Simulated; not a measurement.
# HfMg3: the cost of one run

Method: DFT PBE, scalar-relativistic, plane waves, PAW.

1 further run of the same task is left out (it didn't finish).

## (1) The starting structure

The structure is cubic, space group Pm-3m (No. 221). Conventional cell: a = 4.433 Å, b = 4.433 Å, c = 4.433 Å, α = 90.00°, β = 90.00°, γ = 90.00°. Mg (site symmetry 4/mmm) has 8 Mg at 3.13 Å and 4 Hf at 3.13 Å as nearest neighbours. Hf (site symmetry m-3m) has 12 Mg at 3.13 Å as nearest neighbours.

Coordinates:

```
CELL_PARAMETERS angstrom
4.43338 0.00000 0.00000
0.00000 4.43338 0.00000
0.00000 0.00000 4.43338
ATOMIC_POSITIONS crystal
Mg 0.50000 0.50000 0.00000
Mg 0.50000 0.00000 0.50000
Mg 0.00000 0.50000 0.50000
Hf 0.00000 0.00000 0.00000
```

The structure comes from the Materials Project (structure only).

## (2) A distortion of lower symmetry

The change: strain xx, yy, zz, yz, xz, xy = -3.7, -2.2, -2.2, +0.0, +0.0, +0.0 %; atoms moved by 0.10 Å root mean square, at most 0.14 Å.

input.yaml

```yaml
crystal:
  lattice:
    - [4.270449432, 0.0, 0.0]
    - [0.0, 4.336950072, 0.0]
    - [0.0, 0.0, 4.336950072]
  atoms:
    - { symbol: Mg, position: [0.468100753, 0.5, 0.0] }
    - { symbol: Mg, position: [0.531899247, 0.0, 0.5] }
    - { symbol: Mg, position: [0.0, 0.5, 0.5] }
    - { symbol: Hf, position: [0.0, 0.0, 0.0] }
basis:
  ecutwfc: 420
kpoints:
  mp_grid: { grid: [8, 8, 8] }
hamiltonian:
  xc: pbe
scf:
  occupations: { method: gaussian, width: 0.1 }
output:
  forces: true
  stress: true
  eigenvalues: true
```

The run is started by

```sh
> dft run input.yaml --threads 1 --pin off --max-ram 1331MiB --backend cpu --events-out ev --progress --plain --runs-dir out
```

What time and memory should one allow on 1 thread of an x86-64 CPU, shared host?

About 28 s, with a peak of 0.49 GiB.
